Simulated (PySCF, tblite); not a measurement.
**C₅H₁₅AsGe: geometry, infrared bands and NMR shifts**

Aim: predict the infrared bands and NMR shifts of C₅H₁₅AsGe (`C[As]([GeH3])C(C)(C)C`).

Programs: tblite 0.8.0 and PySCF 2.14.0, with density-fitted response routines of our own. Each step states its level of theory. These are calculated values for one molecule in the gas phase, unless marked as measured. Atoms count from 0, in the outputs and in this text.

**1. Starting geometry**

22 atoms, charge 0, multiplicity 1; geometry from: force field or distance geometry start.

Bonds of the start (Å): C0–As1 1.98, As1–Ge2 2.41, As1–C3 2.01, C3–C4 1.53, C3–C5 1.55, C3–C6 1.53, C0–H7 1.11, C0–H8 1.11, C0–H9 1.12, Ge2–H10 1.55, Ge2–H11 1.55, Ge2–H12 1.54, C4–H13 1.11, C4–H14 1.11, C4–H15 1.11, C5–H16 1.11, C5–H17 1.11, C5–H18 1.11, C6–H19 1.12, C6–H20 1.11, C6–H21 1.10.

**2. Relaxing the molecule with GFN2-xTB**

What the job is given:

```
{"job": {"kind": "relax", "xc": "GFN2-xTB", "basis": "xTB"}, "charge": 0, "multiplicity": 1}
C      1.301600    -1.867800     0.550600
As     1.051600     0.064900     0.927600
Ge     2.403700     0.745100    -0.944700
C     -0.768800     0.309700     0.113800
C     -0.954100    -0.446200    -1.205400
C     -1.806700    -0.217800     1.132000
C     -1.002300     1.808700    -0.101500
H      2.270400    -2.190600     0.977600
H      1.308900    -2.062200    -0.538600
H      0.476000    -2.449900     1.032900
H      2.160000    -0.173900    -2.174500
H      2.095900     2.221500    -1.314100
H      3.884200     0.636200    -0.545000
H     -0.882500    -1.543200    -1.076600
H     -0.206300    -0.116500    -1.959400
H     -1.960800    -0.228400    -1.623800
H     -1.657700    -1.299500     1.320800
H     -1.697600     0.309000     2.104700
H     -2.836900    -0.057700     0.765300
H     -0.837300     2.367900     0.854200
H     -2.044400     2.002800    -0.442100
H     -0.307400     2.207400    -0.861500
```

Started as:

```sh
OMP_NUM_THREADS=1 python probes_run.py task.json out
```

The driver reads the jobs from task.json and runs them one after another.

**Question.** This job is followed by: GFN2-xTB harmonic vibrations, gas phase; GIAO PBE0/pcSseg-1 NMR shielding, non-relativistic, gas phase. What will the session give for the following? strongest single infrared mode (GFN2-xTB); zero-point energy (GFN2-xTB); 13C shifts against TMS (PBE0/pcSseg-1, means over atoms taken as alike); 1H shifts against TMS (PBE0/pcSseg-1, means over atoms taken as alike); 75As shifts against AsH3 (PBE0/pcSseg-1); 73Ge shifts against GeMe4 (PBE0/pcSseg-1); surface potential, least and greatest.

The runs gave:

| quantity | value |
| --- | --- |
| strongest single infrared mode (GFN2-xTB) | 1931 cm⁻¹, 591 km/mol |
| zero-point energy (GFN2-xTB) | 111.1 kcal/mol |
| 13C shifts against TMS (PBE0/pcSseg-1, means over atoms taken as alike) | 36.9, 32.0, 6.8 ppm |
| 1H shifts against TMS (PBE0/pcSseg-1, means over atoms taken as alike) | 3.59, 1.32, 1.16 ppm |
| 75As shifts against AsH3 (PBE0/pcSseg-1) | 515 ppm |
| 73Ge shifts against GeMe4 (PBE0/pcSseg-1) | -279 ppm |
| surface potential, least and greatest | -0.82 V and 0.77 V |

**Reading.** Over 63 steps the energy fell by 0.229 eV; of the close pairs, Ge2–H11 changed most, 1.553 to 1.510 Å. The lowest mode is imaginary (34i cm⁻¹), so the xTB geometry is not a minimum. The strongest single mode, at 1931 cm⁻¹, is spread over several atoms, H10, H11, H12 among them. GFN2-xTB is a fitted tight-binding method: band positions and strengths are rough. Its intensities can rank the bands wrongly. At PBE0/pcSseg-1: The widest tensor belongs to As1: span 374 ppm, with a paramagnetic part of -1401 ppm. Spin-orbit coupling is left out, which matters for shieldings and couplings at and beside the heavy atoms.

Wall-clock with 22 atoms in the input: PBE0/pcSseg-1 NMR shielding in PySCF, 88 s, on one thread of Arm Neoverse V1. Time covers all that its run computed. The hosts were shared, so times are rough.
